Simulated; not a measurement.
# C₄I₂O₄Ru: geometry at several levels, part 2 of 2

Aim: geometry at several levels, for C₄I₂O₄Ru, with the cost of each level.

Gaussian bases. The steps go on from the part before.

### 4 Relaxation, LDA/def2-SVP

input.yaml reads:

```yaml
crystal:
  periodic: [false, false, false]
  atoms:
    - { symbol: O, position_ang: [-3.6252503, -2.656459, -0.21321873] }
    - { symbol: C, position_ang: [-2.95065327, -1.71952171, -0.30702405] }
    - { symbol: Ru, position_ang: [-1.9554355, -0.09530181, -0.54079005] }
    - { symbol: I, position_ang: [2.40334008, -0.68477576, 1.44751962] }
    - { symbol: I, position_ang: [0.43467572, 0.960379, 0.0172139] }
    - { symbol: C, position_ang: [-2.51001815, 0.59234483, 1.19790958] }
    - { symbol: O, position_ang: [-2.8142146, 1.0033786, 2.23177584] }
    - { symbol: C, position_ang: [-3.12366025, 1.06070552, -1.4745026] }
    - { symbol: O, position_ang: [-3.88786458, 1.71979619, -2.04502006] }
    - { symbol: C, position_ang: [-1.13027234, -0.74253871, -2.18475228] }
    - { symbol: O, position_ang: [-0.61790683, -1.11909716, -3.14688117] }
basis:
  gaussian: { orbitals: def2-SVP }
hamiltonian:
  xc: lda
relax:
  f_tol: 0.002
  max_steps: 150
```

The run is started by

```
$ dft run input.yaml --threads 4 --pin off --max-ram 10240MiB --backend cpu --events-out ev --progress --plain --runs-dir out
```

The program printed:

```text
Warning: RAYON_NUM_THREADS=4 ignored (pool sized by the plan → 4); use --threads N
The last accepted step is kept in <dir> (removed where the run ends without a failure and the disk answers)
Engine: dft, x86_64-unknown-linux-gnu
Functional definition: SPW92
  exchange = slater_x
  correlation = pw_c
2135 factors; their error is unknown
mean field evaluation 1: about -30982.6599 eV, gradient 6.6e1 eV
mean field evaluation 2: about -30912.7370 eV, gradient 1.7e2 eV
mean field evaluation 4: about -30990.8635 eV, gradient 3.2e1 eV
mean field evaluation 8: about -30993.1207 eV, gradient 3.2e0 eV
mean field evaluation 16: about -30993.1202 eV, gradient 8.8e-3 eV
mean field -30993.12019839 eV, -1138.9761593996 hartree, gradient 5.3e-5 eV, S^2 0.000000; 1 other end points of the search recorded, 0 dependent functions left out
the calculation of the forces begins
reference -30993.12025115 eV, -1138.9761613384 hartree; 61, 61 occupied and 134, 134 virtual orbitals, 2135 factors
relax step   1: F+E_penalty+E_count = -30993.12019839 eV  Δ(F+E_penalty+E_count) = +0.000e0 eV  max|allowed force component| = 7.235e-1 eV/Å  Δτ_max = 0.0000 Å  (57 SCF iters, accepted)
these checks for a lower state are left out or cut short: starts, cluster_reference, orbital_swaps, neighbouring_geometries, increment
2135 factors; their error is unknown
mean field evaluation 32: about -30993.2136 eV, gradient 8.1e-2 eV
mean field -30993.16779001 eV, -1138.9779083592 hartree, gradient 2.1e-5 eV, S^2 0.000000; 0 other end points of the search recorded, 0 dependent functions left out
the calculation of the forces begins
reference -30993.16784257 eV, -1138.9779102907 hartree; 61, 61 occupied and 134, 134 virtual orbitals, 2135 factors
relax step   2: F+E_penalty+E_count = -30993.16779001 eV  Δ(F+E_penalty+E_count) = -4.759e-2 eV  max|allowed force component| = 5.643e-1 eV/Å  Δτ_max = 0.0895 Å  (36 SCF iters, accepted)
these checks for a lower state are left out or cut short: starts, cluster_reference, orbital_swaps, neighbouring_geometries, increment
2135 factors; their error is unknown
mean field -30993.18301165 eV, -1138.9784677441 hartree, gradient 7.9e-6 eV, S^2 0.000000; 0 other end points of the search recorded, 0 dependent functions left out
the calculation of the forces begins
reference -30993.18306443 eV, -1138.9784696839 hartree; 61, 61 occupied and 134, 134 virtual orbitals, 2135 factors
relax step   3: F+E_penalty+E_count = -30993.18301165 eV  Δ(F+E_penalty+E_count) = -1.522e-2 eV  max|allowed force component| = 1.350e-1 eV/Å  Δτ_max = 0.0450 Å  (37 SCF iters, accepted)
these checks for a lower state are left out or cut short: starts, cluster_reference, orbital_swaps, neighbouring_geometries, increment
2135 factors; their error is unknown
mean field -30993.18353444 eV, -1138.9784869563 hartree, gradient 1.7e-5 eV, S^2 0.000000; 0 other end points of the search recorded, 0 dependent functions left out
the calculation of the forces begins
reference -30993.18358722 eV, -1138.9784888961 hartree; 61, 61 occupied and 134, 134 virtual orbitals, 2135 factors
relax step   4: F+E_penalty+E_count = -30993.18353444 eV  Δ(F+E_penalty+E_count) = -5.228e-4 eV  max|allowed force component| = 2.882e-2 eV/Å  Δτ_max = 0.0115 Å  (35 SCF iters, accepted)
these checks for a lower state are left out or cut short: starts, cluster_reference, orbital_swaps, neighbouring_geometries, increment
2135 factors; their error is unknown
mean field -30993.18359853 eV, -1138.9784893114 hartree, gradient 2.2e-5 eV, S^2 0.000000; 0 other end points of the search recorded, 0 dependent functions left out
the calculation of the forces begins
reference -30993.18365132 eV, -1138.9784912515 hartree; 61, 61 occupied and 134, 134 virtual orbitals, 2135 factors
relax step   5: F+E_penalty+E_count = -30993.18359853 eV  Δ(F+E_penalty+E_count) = -6.409e-5 eV  max|allowed force component| = 1.264e-2 eV/Å  Δτ_max = 0.0042 Å  (36 SCF iters, accepted)
these checks for a lower state are left out or cut short: starts, cluster_reference, orbital_swaps, neighbouring_geometries, increment
2135 factors; their error is unknown
mean field -30993.18361092 eV, -1138.9784897668 hartree, gradient 6.4e-5 eV, S^2 0.000000; 0 other end points of the search recorded, 0 dependent functions left out
the calculation of the forces begins
reference -30993.18366370 eV, -1138.9784917067 hartree; 61, 61 occupied and 134, 134 virtual orbitals, 2135 factors
relax step   6: F+E_penalty+E_count = -30993.18361092 eV  Δ(F+E_penalty+E_count) = -1.239e-5 eV  max|allowed force component| = 3.798e-3 eV/Å  Δτ_max = 0.0009 Å  (24 SCF iters, accepted)
these checks for a lower state are left out or cut short: starts, cluster_reference, orbital_swaps, neighbouring_geometries, increment
2135 factors; their error is unknown
mean field evaluation 64: about -30993.1836 eV, gradient 1.4e-1 eV
mean field -30993.18361564 eV, -1138.9784899403 hartree, gradient 7.5e-5 eV, S^2 0.000000; 0 other end points of the search recorded, 0 dependent functions left out
the calculation of the forces begins
reference -30993.18366842 eV, -1138.9784918802 hartree; 61, 61 occupied and 134, 134 virtual orbitals, 2135 factors
relax step   7: F+E_penalty+E_count = -30993.18361564 eV  Δ(F+E_penalty+E_count) = -4.721e-6 eV  max|allowed force component| = 1.856e-3 eV/Å  Δτ_max = 0.0014 Å  (24 SCF iters, accepted)
2135 factors; their error is unknown
mean field evaluation 96: about -30990.5362 eV, gradient 5.7e0 eV
mean field -30993.18361564 eV, -1138.9784899403 hartree, gradient 7.5e-5 eV, S^2 0.000000; 2 other end points of the search recorded, 0 dependent functions left out
the calculation of the forces begins
reference -30993.18366842 eV, -1138.9784918802 hartree; 61, 61 occupied and 134, 134 virtual orbitals, 2135 factors
Total energy: -30993.18366842 eV, -1138.9784918802 hartree
Atom 0 at    -3.607754    -2.629438    -0.215737 Å, force     0.000849     0.001290    -0.000330 eV/Å
Atom 1 at    -2.938080    -1.697481    -0.310801 Å, force    -0.001398    -0.001856     0.000322 eV/Å
Atom 2 at    -1.953371    -0.097947    -0.540510 Å, force    -0.000146     0.000993    -0.000667 eV/Å
Atom 3 at     2.334928    -0.670751     1.424281 Å, force    -0.000241     0.000317     0.000388 eV/Å
Atom 4 at     0.403799     0.924927     0.015228 Å, force     0.000522    -0.000426    -0.000271 eV/Å
Atom 5 at    -2.493112     0.586209     1.177034 Å, force     0.000557    -0.000702     0.000299 eV/Å
Atom 6 at    -2.786858     1.000465     2.205602 Å, force     0.000153     0.000392     0.000002 eV/Å
Atom 7 at    -3.112062     1.038595    -1.459831 Å, force    -0.001550     0.001187    -0.000850 eV/Å
Atom 8 at    -3.871947     1.693532    -2.027205 Å, force     0.000955    -0.001103     0.000801 eV/Å
Atom 9 at    -1.133545    -0.730443    -2.164457 Å, force     0.000180    -0.000600     0.000743 eV/Å
Atom 10 at    -0.619257    -1.098757    -3.121373 Å, force     0.000118     0.000508    -0.000438 eV/Å
Dipole moment:    -0.398265     0.136845    -0.215342 e Å
```

It took 20 s on 4 threads of Intel Xeon at 2.70GHz, shared host; peak memory 0.38 GiB.

The steps of the relaxation:

```
step  energy from step 1 (eV)  largest force component (eV/Å)
   1                   0.0000                          0.7235
   2                  -0.0476                          0.5643
   3                  -0.0628                          0.1350
   4                  -0.0633                          0.0288
   5                  -0.0634                          0.0126
   6                  -0.0634                          0.0038
   7                  -0.0634                          0.0019
```

Step 1 is the start.

Before: Bond lengths: O1–C2 1.158 Å, C2–Ru3 1.919 Å, Ru3–I5 2.672 Å, I4–I5 2.937 Å, Ru3–C6 1.950 Å, C6–O7 1.153 Å, Ru3–C8 1.890 Å, C8–O9 1.159 Å, Ru3–C10 1.950 Å, C10–O11 1.153 Å. Angles (14 of 15 angles, heavy atoms first): O1–C2–Ru3 175.2°, C2–Ru3–I5 140.6°, C2–Ru3–C6 92.4°, C2–Ru3–C8 104.9°, C2–Ru3–C10 92.4°, I5–Ru3–C6 85.9°, I5–Ru3–C8 114.5°, I5–Ru3–C10 85.9°, C6–Ru3–C8 92.8°, C6–Ru3–C10 171.5°, C8–Ru3–C10 92.8°, Ru3–I5–I4 118.7°, Ru3–C6–O7 178.8°, Ru3–C8–O9 176.6°.

After: Bond lengths: O1–C2 1.152 Å, C2–Ru3 1.892 Å, Ru3–I5 2.629 Å, I4–I5 2.874 Å, Ru3–C6 1.926 Å, C6–O7 1.147 Å, Ru3–C8 1.865 Å, C8–O9 1.153 Å, Ru3–C10 1.926 Å, C10–O11 1.147 Å. Angles (14 of 15 angles, heavy atoms first): O1–C2–Ru3 175.4°, C2–Ru3–I5 140.3°, C2–Ru3–C6 92.6°, C2–Ru3–C8 104.6°, C2–Ru3–C10 92.7°, I5–Ru3–C6 85.7°, I5–Ru3–C8 115.1°, I5–Ru3–C10 85.7°, C6–Ru3–C8 92.8°, C6–Ru3–C10 171.1°, C8–Ru3–C10 92.8°, Ru3–I5–I4 119.3°, Ru3–C6–O7 178.5°, Ru3–C8–O9 176.8°.

### 5 Relaxation, PBE-D4/def2-SVP

Edit input.yaml of step 4 so:

```diff
@@ -17,3 +17,4 @@
 hamiltonian:
-  xc: lda
+  xc: pbe
+  dispersion: d4
 relax:
```

The run is started by

```
$ dft run input.yaml --threads 4 --pin off --max-ram 10240MiB --backend cpu --events-out ev --progress --plain --runs-dir out
```

The program printed, shortened:

```text
Warning: RAYON_NUM_THREADS=4 ignored (pool sized by the plan → 4); use --threads N
[...]
Functional definition: PBE
[...]
2135 factors; their error is unknown
[...]
mean field -31101.90347550 eV, -1142.9738710973 hartree, gradient 5.5e-5 eV, S^2 0.000000; 1 other end points of the search recorded, 0 dependent functions left out
[...]
reference -31101.90353150 eV, -1142.9738731553 hartree; 61, 61 occupied and 134, 134 virtual orbitals, 2135 factors
relax step   1: F+E_penalty+E_count = -31102.46143906 eV  Δ(F+E_penalty+E_count) = +0.000e0 eV  max|allowed force component| = 1.866e-2 eV/Å  Δτ_max = 0.0000 Å  (57 SCF iters, accepted)
[...]
relax step   3: F+E_penalty+E_count = -31102.46155008 eV  Δ(F+E_penalty+E_count) = -6.363e-5 eV  max|allowed force component| = 1.626e-2 eV/Å  Δτ_max = 0.0134 Å  (35 SCF iters, accepted)
[...]
Atom 1 at    -2.973416    -1.720014    -0.316427 Å, force    -0.000039     0.000467    -0.000049 eV/Å
Atom 2 at    -1.956541    -0.108146    -0.538080 Å, force     0.000259    -0.000756     0.000629 eV/Å
Atom 3 at     2.430128    -0.625018     1.447629 Å, force    -0.000094     0.000018     0.000030 eV/Å
Atom 4 at     0.428610     0.969198     0.006835 Å, force     0.000277     0.000153     0.000118 eV/Å
Atom 5 at    -2.508842     0.570453     1.204577 Å, force     0.000200    -0.000208    -0.000840 eV/Å
Atom 6 at    -2.812442     0.976228     2.240623 Å, force    -0.000092     0.000083     0.000475 eV/Å
Atom 7 at    -3.104929     1.069433    -1.468960 Å, force    -0.000762     0.000463    -0.000461 eV/Å
Atom 8 at    -3.858422     1.740404    -2.039804 Å, force     0.000237    -0.000071     0.000228 eV/Å
Atom 9 at    -1.133097    -0.762922    -2.179850 Å, force    -0.000373     0.000493     0.000095 eV/Å
Atom 10 at    -0.624446    -1.144341    -3.142146 Å, force     0.000330    -0.000451    -0.000298 eV/Å
Dipole moment:    -0.495527     0.120043    -0.248557 e Å
```

It took 36 s on 4 threads of Intel Xeon at 2.70GHz, shared host; peak memory 0.38 GiB.

Relaxation path:

| step | energy from step 1 (eV) | largest force component (eV/Å) |
| --- | --- | --- |
| 1 | 0.0000 | 0.0187 |
| 2 | 0.0000 | 0.0037 |
| 3 | -0.0001 | 0.0163 |
| 4 | -0.0001 | 0.0249 |
| 5 | -0.0002 | 0.0120 |
| 6 | -0.0002 | 0.0028 |
| 7 | -0.0002 | 0.0066 |
| 8 | -0.0002 | 0.0038 |
| 9 | -0.0002 | 0.0008 |

Step 1 is the start.

Before: Bond lengths: O1–C2 1.158 Å, C2–Ru3 1.919 Å, Ru3–I5 2.672 Å, I4–I5 2.937 Å, Ru3–C6 1.950 Å, C6–O7 1.153 Å, Ru3–C8 1.890 Å, C8–O9 1.159 Å, Ru3–C10 1.950 Å, C10–O11 1.153 Å. Angles (14 of 15 angles, heavy atoms first): O1–C2–Ru3 175.2°, C2–Ru3–I5 140.6°, C2–Ru3–C6 92.4°, C2–Ru3–C8 104.9°, C2–Ru3–C10 92.4°, I5–Ru3–C6 85.9°, I5–Ru3–C8 114.5°, I5–Ru3–C10 85.9°, C6–Ru3–C8 92.8°, C6–Ru3–C10 171.5°, C8–Ru3–C10 92.8°, Ru3–I5–I4 118.7°, Ru3–C6–O7 178.8°, Ru3–C8–O9 176.6°.

After: Bond lengths: O1–C2 1.158 Å, C2–Ru3 1.919 Å, Ru3–I5 2.673 Å, I4–I5 2.937 Å, Ru3–C6 1.950 Å, C6–O7 1.153 Å, Ru3–C8 1.890 Å, C8–O9 1.159 Å, Ru3–C10 1.950 Å, C10–O11 1.153 Å. Angles (14 of 15 angles, heavy atoms first): O1–C2–Ru3 174.9°, C2–Ru3–I5 142.0°, C2–Ru3–C6 92.2°, C2–Ru3–C8 105.0°, C2–Ru3–C10 92.2°, I5–Ru3–C6 86.0°, I5–Ru3–C8 113.0°, I5–Ru3–C10 86.0°, C6–Ru3–C8 92.9°, C6–Ru3–C10 171.5°, C8–Ru3–C10 92.9°, Ru3–I5–I4 119.3°, Ru3–C6–O7 178.8°, Ru3–C8–O9 176.5°.

### 6 The levels compared

| level | O1–C2 (Å) | C2–Ru3 (Å) | Ru3–I5 (Å) | rotational constants (MHz) | dipole (D) | CPU time |
| --- | --- | --- | --- | --- | --- | --- |
| HF/def2-SVP | 1.1148 | 2.0040 | 2.7690 | 583.49, 187.53, 185.05 | 0.68 | 9.3 min |
| LDA/def2-SVP | 1.1515 | 1.8923 | 2.6289 | 632.15, 191.82, 190.16 | 2.27 | 67 s |
| PBE-D4/def2-SVP | 1.1584 | 1.9187 | 2.6733 | 615.13, 185.41, 183.51 | 2.72 | 2.1 min |

Constants are for the commonest isotopes at the equilibrium geometry; times are CPU times of the relaxations.

### 7 Summary of results

The summary covers parts 1 to 2.

```
                 quantity    value
 O1–C2 at PBE-D4/def2-SVP  1.158 Å
C2–Ru3 at PBE-D4/def2-SVP  1.919 Å
Ru3–I5 at PBE-D4/def2-SVP  2.673 Å
```

**Reading.** The O–C distance spreads over 0.044 Å, from HF/def2-SVP (shortest) to PBE-D4/def2-SVP. Heavy atoms carry effective core potentials in def2 sets, and spin-orbit coupling is left out.
